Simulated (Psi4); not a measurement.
# C2H5Al (SMILES C=[CH][AlH2]), step by step

Wanted: a series of 15 runs (CAM-B3LYP/def2-SVP, UCAM-B3LYP/def2-SVP) of C2H5Al and its partners. 

Program for the calculation: Psi4 1.11.

## (1) The system as given

The species is C2H5Al (8 atoms), meant as a singlet with charge 0. SMILES: `C=[CH][AlH2]`. The coordinates come from a PBE0-D4/def2-TZVP relaxation.

Bond lengths: C1–C2 1.337 Å, C2–Al3 1.938 Å, C1–H4 1.089 Å, C1–H5 1.089 Å, C2–H6 1.090 Å, Al3–H7 1.588 Å, Al3–H8 1.588 Å. Angles: C1–C2–Al3 119.6°, C1–C2–H6 116.7°, Al3–C2–H6 123.7°, C2–C1–H4 121.7°, C2–C1–H5 123.0°, C2–Al3–H7 122.1°, C2–Al3–H8 116.8°, H4–C1–H5 115.3°, H7–Al3–H8 121.2°.

## (2) A single-point energy at CAM-B3LYP/def2-SVP (density fitting) (run 1)

job.inp reads:

```
memory 1600 mb

molecule m {
  0 1
  C
  C 1 1.336815
  Al 2 1.938055 1 119.5992
  H 1 1.08855 2 121.68042 3 0.00058
  H 1 1.089 4 115.30458 2 179.99273
  H 2 1.090008 1 116.74223 4 179.98291
  H 3 1.587715 2 122.06491 6 -0.09362
  H 3 1.588321 7 121.17571 2 -179.98183
  symmetry c1
}

set basis def2-SVP

e = energy('cam-b3lyp')
print_variables()
```

Started as:

```bash
psi4 job.inp job.out -n 1
```

job.out, shortened:

```text
[...]
  Running in c1 symmetry.
[...]
  Nuclear repulsion =   84.079711874365330
[...]
  Multiplicity = 1
[...]
  Nalpha       = 15
  Nbeta        = 15
[...]
    Number of basis functions: 71
[...]
   @DF-RKS iter   1:  -321.25123240026841   -6.42686e-01   7.50121e-03 DIIS/ADIIS
[...]
   @DF-RKS iter   8:  -321.41797323949822   -1.37470e-08   3.29752e-07 DIIS
[...]
    Orbital Energies [Eh]
    ---------------------
    Doubly Occupied:
       1A    -56.093515     2A    -10.273215     3A    -10.242057
       4A     -4.201190     5A     -2.761944     6A     -2.753440
       7A     -2.753129     8A     -0.830976     9A     -0.633156
      10A     -0.534537    11A     -0.483514    12A     -0.443432
      13A     -0.358435    14A     -0.346781    15A     -0.344700
[...]
  @DF-RKS Final Energy:  -321.41797323949822
   => Energetics <=
    Nuclear Repulsion Energy =             84.0797118743653300
    One-Electron Energy =                -608.9852139631974524
    Two-Electron Energy =                 226.6491165950064897
    DFT Exchange-Correlation Energy =     -23.1615877456725983
    Empirical Dispersion Energy =           0.0000000000000000
    VV10 Nonlocal Energy =                  0.0000000000000000
    Total Energy =                       -321.4179732394982238
[...]
 Multipole Moments:
 ------------------------------------------------------------------------------------
     Multipole            Electronic (a.u.)      Nuclear  (a.u.)        Total (a.u.)
 ------------------------------------------------------------------------------------
 L = 1.  Multiply by 2.5417464519 to convert [e a0] to [Debye]
 Dipole X            :          0.0005475           -0.0001295            0.0004180
 Dipole Y            :         -1.0476863            1.3085567            0.2608704
 Dipole Z            :          1.9693447           -2.1772893           -0.2079446
 Magnitude           :                                                    0.3336083
[...]
```

It took 8.1 s on 1 thread of AMD EPYC 7R43 (Zen 3), shared host; peak memory 0.55 GiB.

## (3) The distorted shape: the energy at CAM-B3LYP/def2-SVP (density fitting) (run 2)

job.py reads:

```python
import psi4

psi4.set_memory(1600000000)
psi4.set_num_threads(1)
psi4.core.set_output_file('output.dat', False)

geom = psi4.geometry("""
C     -2.07810536     1.84486403    -0.70154004
C      0.24417907     1.50811483     0.23406337
Al     1.62708065    -1.87506185     0.46820043
H     -3.22516912     0.26165148    -1.34121233
H     -2.82514056     3.41908148    -0.85396724
H      1.25820611     3.19960869     0.82857121
H      4.37323065    -2.40153955     1.55611576
H     -0.12356163    -4.11948957    -0.48403256
units bohr
symmetry c1
""")

psi4.set_options(dict(reference='rks'))

e_tot, wfn = psi4.energy("cam-b3lyp/def2-SVP", molecule=geom, return_wfn=True)
print('E =', round(e_tot, 9))
```

Started as:

```bash
python job.py
```

output.dat, shortened:

```text
[...]
  Running in c1 symmetry.
[...]
  Nuclear repulsion =   84.809505470913990
[...]
  Multiplicity = 1
[...]
  Nalpha       = 15
  Nbeta        = 15
[...]
    Number of basis functions: 71
[...]
   @DF-RKS iter   1:  -321.22553717849388   -5.83849e-01   7.46877e-03 ADIIS/DIIS
[...]
   @DF-RKS iter   8:  -321.39174426373233   -1.36720e-08   2.96047e-07 DIIS
[...]
    Orbital Energies [Eh]
    ---------------------
    Doubly Occupied:
       1A    -56.092623     2A    -10.258079     3A    -10.241581
       4A     -4.200355     5A     -2.761120     6A     -2.752611
       7A     -2.752266     8A     -0.838681     9A     -0.648390
      10A     -0.549522    11A     -0.484760    12A     -0.445348
      13A     -0.357899    14A     -0.348600    15A     -0.344592
[...]
  @DF-RKS Final Energy:  -321.39174426373233
   => Energetics <=
    Nuclear Repulsion Energy =             84.8095054709139902
    One-Electron Energy =                -610.3134346731708320
    Two-Electron Energy =                 227.3247503388322741
    DFT Exchange-Correlation Energy =     -23.2125654003077955
    Empirical Dispersion Energy =           0.0000000000000000
    VV10 Nonlocal Energy =                  0.0000000000000000
    Total Energy =                       -321.3917442637323347
[...]
 Multipole Moments:
 ------------------------------------------------------------------------------------
     Multipole            Electronic (a.u.)      Nuclear  (a.u.)        Total (a.u.)
 ------------------------------------------------------------------------------------
 L = 1.  Multiply by 2.5417464519 to convert [e a0] to [Debye]
 Dipole X            :          1.6421608           -1.8258030           -0.1836422
 Dipole Y            :         -1.1527305            1.4534334            0.3007029
 Dipole Z            :          0.5681580           -0.6147816           -0.0466236
 Magnitude           :                                                    0.3554159
[...]
```

On the terminal:

```text
E = -321.391744264
```

Run time: 8.1 s. Hardware: 1 thread of AMD EPYC 7R43 (Zen 3), shared host; peak memory 0.55 GiB.

Runs 3 to 4 aren't shown in full; the table further down has their settings and results.

## (4) The distorted shape: the energy at UCAM-B3LYP/def2-SVP (density fitting) (run 5)

calc.in reads:

```
memory 1600 MB

molecule m {
  0 1
  C
  C 1 r2
  Al 2 r3 1 a3
  H 1 r4 2 a4 3 d4
  H 1 r5 4 a5 2 d5
  H 2 r6 1 a6 4 d6
  H 3 r7 2 a7 6 d7
  H 3 r8 7 a8 2 d8

  r2 = 1.336815
  r3 = 1.938055
  a3 = 119.5992
  r4 = 1.08855
  a4 = 121.68042
  d4 = 0.00058
  r5 = 1.4157
  a5 = 115.30459
  d5 = 179.99273
  r6 = 1.090008
  a6 = 116.74223
  d6 = 179.98291
  r7 = 1.587715
  a7 = 122.06491
  d7 = -0.09362
  r8 = 1.588321
  a8 = 121.17571
  d8 = -179.98183
  symmetry c1
}

set {
  reference uks
  guess_mix true
}

set reference uhf
set stability_analysis follow
set max_attempts 5
energy('scf/def2-SVP')
set reference uks
set stability_analysis none
set guess read
set guess_mix false

E, wfn = energy('cam-b3lyp/def2-SVP', return_wfn=True)
```

Started as:

```bash
psi4 calc.in calc.out -n 1
```

calc.out, shortened:

```text
[...]
  Running in c1 symmetry.
[...]
  Nuclear repulsion =   83.031177817650118
[...]
  Multiplicity = 1
[...]
  Nalpha       = 15
  Nbeta        = 15
[...]
    Number of basis functions: 71
[...]
   @DF-UHF iter   1:  -320.27597739501334   -1.00940e+00   4.64310e-03 DIIS/ADIIS
[...]
   @DF-UKS iter   8:  -321.38147476894363   -2.89604e-07   3.56353e-07 DIIS
[...]
   @S^2 Observed:                1.736903954E-10
[...]
    Orbital Energies [Eh]
    ---------------------
    Alpha Occupied:
       1A    -56.097794     2A    -10.299343     3A    -10.245773
       4A     -4.205301     5A     -2.766027     6A     -2.757523
       7A     -2.757330     8A     -0.827344     9A     -0.622617
      10A     -0.511592    11A     -0.479233    12A     -0.435854
      13A     -0.361194    14A     -0.347442    15A     -0.341799
    Alpha Virtual:
      16A     -0.024302    17A      0.068668    18A      0.073656
      19A      0.082846    20A      0.100871    21A      0.137276
      22A      0.156946    23A      0.182726    24A      0.218757
      25A      0.317001    26A      0.367960    27A      0.398023
[...]
  @DF-UKS Final Energy:  -321.38147476894363
   => Energetics <=
    Nuclear Repulsion Energy =             83.0311778176501321
    One-Electron Energy =                -606.8572930556077836
    Two-Electron Energy =                 225.5354116809504887
    DFT Exchange-Correlation Energy =     -23.0907712119364881
    Empirical Dispersion Energy =           0.0000000000000000
    VV10 Nonlocal Energy =                  0.0000000000000000
    Total Energy =                       -321.3814747689436899
[...]
 Multipole Moments:
 ------------------------------------------------------------------------------------
     Multipole            Electronic (a.u.)      Nuclear  (a.u.)        Total (a.u.)
 ------------------------------------------------------------------------------------
 L = 1.  Multiply by 2.5417464519 to convert [e a0] to [Debye]
 Dipole X            :          0.0005137           -0.0000945            0.0004192
 Dipole Y            :         -1.3839603            1.5468435            0.1628832
 Dipole Z            :          2.2329776           -2.3321230           -0.0991454
 Magnitude           :                                                    0.1906854
[...]
```

Wall time 11 s (1 thread of AMD EPYC 7R43 (Zen 3), shared host); peak memory 0.56 GiB.

Runs 6 to 14 aren't shown in full; the table further down has their settings and results.

(Continued in part 2 of 2.)
